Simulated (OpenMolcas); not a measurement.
**A workflow on C2H6Cl2Sn (dimethyltin dichloride)**

We compute a single-point energy (singlet C2H6Cl2Sn, HF/ANO-RCC-VDZ), then a single-point energy (singlet C2H6Cl2Sn, CASSCF(2,2)/ANO-RCC-VDZ), then a single-point energy (singlet C2H6Cl2Sn, CASPT2(2,2)/ANO-RCC-VDZ), then a single-point energy (triplet C2H6Cl2Sn, CASPT2(2,2)/ANO-RCC-VDZ) of C2H6Cl2Sn. 

Program for the calculation: OpenMolcas 26.06.

### 1 Starting point

C2H6Cl2Sn: 11 atoms, total charge 0, spin state singlet. SMILES: `[CH3][Sn]([CH3])([Cl])[Cl]`. Geometry: a GFN2-xTB relaxation, a rough one for these elements and not checked as a minimum.

Bond lengths: C1–Sn2 2.214 Å, Sn2–C3 2.215 Å, Sn2–Cl4 2.332 Å, Sn2–Cl5 2.331 Å, C1–H6 1.083 Å, C1–H7 1.084 Å, C1–H8 1.083 Å, C3–H9 1.084 Å, C3–H10 1.083 Å, C3–H11 1.083 Å. Some angles: C1–Sn2–C3 120.9°, C1–Sn2–Cl4 107.6°, C1–Sn2–Cl5 107.6°, C3–Sn2–Cl4 107.6°, C3–Sn2–Cl5 107.4°, Cl4–Sn2–Cl5 104.7°, Sn2–C1–H6 109.1°, Sn2–C1–H7 108.0°, Sn2–C1–H8 109.0°, Sn2–C3–H9 108.1°.

### 2 A single-point energy at HF/ANO-RCC-VDZ (DKH2, RICD fitting) (run 1)

Contents of step1.input:

```
* C2H6Cl2Sn Hartree-Fock
>>> EXPORT MOLCAS_PRINT=2
&GATEWAY
Coord
11
bohr
C     -3.65017609     0.65123742     0.53195790
Sn     0.30371678     0.78769454    -0.83047794
C      3.19520562    -1.82224400     0.70339386
Cl     0.22342232     0.26161368    -5.20525061
Cl     1.78046216     4.89429618    -0.22822222
H     -3.67935346     1.03230069     2.54264540
H     -4.71652964     2.08372541    -0.47076857
H     -4.42579528    -1.20256501     0.14395934
H      4.97702839    -1.41226792    -0.21937831
H      3.36403376    -1.52472552     2.72154577
H      2.62796653    -3.74906545     0.31059539
Basis=ANO-RCC-VDZ
Group=NoSym
RICD
&SEWARD
&SCF
PrOrbitals=0
```

On the command line:

```bash
$ export MOLCAS_MEM=1860
$ pymolcas step1.input > step1.log
```

The program printed, shortened:

```text
--- Start Module: gateway ---
[...]
--- Stop Module: gateway /rc=_RC_ALL_IS_WELL_ ---
[...]
--- Start Module: seward ---
[...]
      Basis functions           87
--- Stop Module: seward /rc=_RC_ALL_IS_WELL_ ---
[...]
--- Start Module: scf ---
[...]
       Convergence after  10 Iterations
[...]
::    Total SCF energy                              -7173.5891784047
[...]
      Total spin, S                                     0.0000000000
[...]
      Total electronic charge=  102.000000
      Total            charge=   -0.000000
[...]
      Dipole Moment (debye):
      Origin of the operator (angstrom)=    0.2386    0.6158   -0.6490
                   X= -1.4274E+00               Y= -3.6464E+00               Z=  3.8395E+00           Total=  5.4841E+00
      Quadrupole Moment (debye*angstrom):
[...]
--- Stop Module: scf /rc=_RC_ALL_IS_WELL_ ---
[...]
```

Wall time 9.9 s (1 thread of Arm Neoverse V1, shared host); peak memory 0.33 GiB.

### 3 The energy at CASSCF(2,2)/ANO-RCC-VDZ (DKH2, RICD fitting) (run 2)

Contents of step2.inp:

```
* C2H6Cl2Sn CASSCF
&GATEWAY
Coord
11
bohr
C     -3.65017609     0.65123742     0.53195790
Sn     0.30371678     0.78769454    -0.83047794
C      3.19520562    -1.82224400     0.70339386
Cl     0.22342232     0.26161368    -5.20525061
Cl     1.78046216     4.89429618    -0.22822222
H     -3.67935346     1.03230069     2.54264540
H     -4.71652964     2.08372541    -0.47076857
H     -4.42579528    -1.20256501     0.14395934
H      4.97702839    -1.41226792    -0.21937831
H      3.36403376    -1.52472552     2.72154577
H      2.62796653    -3.74906545     0.31059539
Basis = ANO-RCC-VDZ
Group = NoSym
RICD
&SEWARD
&RASSCF
FileOrb = $CurrDir/step1.ScfOrb
Spin = 1
Nactel = 2 0 0
Inactive = 50
Ras2 = 2
OrbListing = Nothing
OrbAppear = Compact
```

On the command line:

```bash
$ export MOLCAS_MEM=1860
$ pymolcas step2.inp > step2.log
```

The program printed, shortened:

```text
--- Start Module: gateway ---
[...]
--- Stop Module: gateway /rc=_RC_ALL_IS_WELL_ ---
[...]
--- Start Module: seward ---
[...]
      Basis functions           87
--- Stop Module: seward /rc=_RC_ALL_IS_WELL_ ---
[...]
--- Start Module: rasscf ---
[...]
      Number of active orbitals                  2
[...]
      Spin quantum number                      0.0
[...]
      Active orbitals                            2
[...]
      Number of CSFs                             3
[...]
      Number of root(s) required                 1
[...]
 ###    WARNING: Large orbital rotation.                                     ###
 ###############################################################################
      Molecular orbital  52 of symmetry 1 MO space 2  weight is    0.475084
[...]
      Convergence after 32 iterations
[...]
      printout of CI-coefficients larger than  0.05 for root  1
      energy=   -7173.605011
      conf/sym  11     Coeff  Weight
             1  20   0.99145 0.98298
             3  02  -0.13045 0.01702
      Natural orbitals and occupation numbers for root  1
      sym 1:   1.965964   0.034036
      ************************************************************************************************************************
      *                                                    Final results                                                     *
[...]
::    RASSCF root number  1 Total energy:  -7173.60501074
[...]
      Total electronic charge=  102.000000
      Total            charge=   -0.000000
[...]
      Dipole Moment (debye):
      Origin of the operator (angstrom)=    0.2386    0.6158   -0.6490
                   X= -1.3618E+00               Y= -3.7068E+00               Z=  3.8757E+00           Total=  5.5331E+00
      Quadrupole Moment (debye*angstrom):
[...]
--- Stop Module: rasscf /rc=_RC_ALL_IS_WELL_ ---
[...]
```

It took 16 s on 1 thread of Arm Neoverse V1, shared host; peak memory 0.33 GiB.

Run 3 isn't shown in full; the table further down has it.

### 4 The triplet: the energy at CASPT2(2,2)/ANO-RCC-VDZ (DKH2, RICD fitting, ipea shift 0.25 Eh, pt2 variant SS) (run 4)

Contents of step4.input:

```
* C2H6Cl2Sn CASPT2

&GATEWAY
 COORD
 11
 angstrom
 C       -1.931590       0.344620       0.281500
 Sn       0.160720       0.416830      -0.439470
 C        1.690830      -0.964290       0.372220
 Cl       0.118230       0.138440      -2.754500
 Cl       0.942180       2.589950      -0.120770
 H       -1.947030       0.546270       1.345510
 H       -2.495880       1.102660      -0.249120
 H       -2.342030      -0.636370       0.076180
 H        2.633730      -0.747340      -0.116090
 H        1.780170      -0.806850       1.440180
 H        1.390660      -1.983920       0.164360
 BASIS
 ANO-RCC-VDZ
 GROUP
 NoSym
 RICD

&SEWARD

&RASSCF
 FILEORB
 $CurrDir/step2.RasOrb
 SPIN
 3
 NACTEL
 2 0 0
 INACTIVE
 50
 RAS2
 2
 ORBLISTING
 Nothing
 ORBAPPEAR
 Compact

&CASPT2
 IMAGINARY
 0.2
```

On the command line:

```bash
$ export MOLCAS_MEM=1860
$ pymolcas step4.input > step4.log
```

The program printed, shortened:

```text
--- Start Module: gateway ---
[...]
--- Stop Module: gateway /rc=_RC_ALL_IS_WELL_ ---
[...]
      Basis functions           87
[...]
--- Start Module: rasscf ---
[...]
      Number of active orbitals                  2
[...]
      Spin quantum number                      1.0
[...]
      Active orbitals                            2
[...]
      Number of CSFs                             1
[...]
      Number of root(s) required                 1
[...]
      Convergence after 33 iterations
[...]
      printout of CI-coefficients larger than  0.05 for root  1
      energy=   -7173.376290
      conf/sym  11     Coeff  Weight
             1  uu   1.00000 1.00000
      Natural orbitals and occupation numbers for root  1
      sym 1:   1.000000   1.000000
      ************************************************************************************************************************
      *                                                    Final results                                                     *
[...]
::    RASSCF root number  1 Total energy:  -7173.37629005
[...]
      Total electronic charge=  102.000000
      Total            charge=   -0.000000
[...]
      Dipole Moment (debye):
      Origin of the operator (angstrom)=    0.2386    0.6158   -0.6490
                   X= -1.6901E+00               Y= -4.4523E+00               Z=  4.6920E+00           Total=  6.6854E+00
      Quadrupole Moment (debye*angstrom):
[...]
--- Stop Module: rasscf /rc=_RC_ALL_IS_WELL_ ---
[...]
--- Start Module: caspt2 ---
[...]
      E2 (Variational):          -0.3214884753
      Total energy:           -7173.6977785294
[...]
      Reference weight:           0.86837
[...]
::    CASPT2 Root  1     Total energy:  -7173.69777853
[...]
--- Stop Module: caspt2 /rc=_RC_ALL_IS_WELL_ ---
[...]
```

Wall time 17 s (1 thread of Arm Neoverse V1, shared host); peak memory 0.33 GiB.

### 5 All runs side by side

```
run                                                                             level      active rule  inactive  partner   energy (Eh)  dipole moment (D) of the reference  wall time
  1                                               HF/ANO-RCC-VDZ (DKH2, RICD fitting)                –         –     base  -7173.589178                                5.48      9.9 s
  2                                      CASSCF(2,2)/ANO-RCC-VDZ (DKH2, RICD fitting)  frontier window        50     base  -7173.605011                                5.53       16 s
  3  CASPT2(2,2)/ANO-RCC-VDZ (DKH2, RICD fitting, ipea shift 0.25 Eh, pt2 variant SS)  frontier window        50     base  -7173.909049                                5.53       11 s
  4  CASPT2(2,2)/ANO-RCC-VDZ (DKH2, RICD fitting, ipea shift 0.25 Eh, pt2 variant SS)  frontier window        50  triplet  -7173.697779                                6.69       17 s
```

### 6 Summary of results

| quantity | value |
| --- | --- |
| triplet: total energy | -7173.69778 Eh |
| triplet: dipole moment (CASSCF density) | 6.69 D |
| vertical energy of the triplet above the singlet | 5.749 eV |

**Reading.** At this shape the triplet lies 5.75 eV (133 kcal/mol) above the singlet. Below the HF energy at the same shape and in the same basis (ANO-RCC-VDZ): CASSCF(2,2) -15.8 mEh; CASPT2(2,2) -319.9 mEh. Active-space methods hold only the correlation inside their space unless a perturbation or CI step follows. All runs together took 53 s, the longest 17 s.
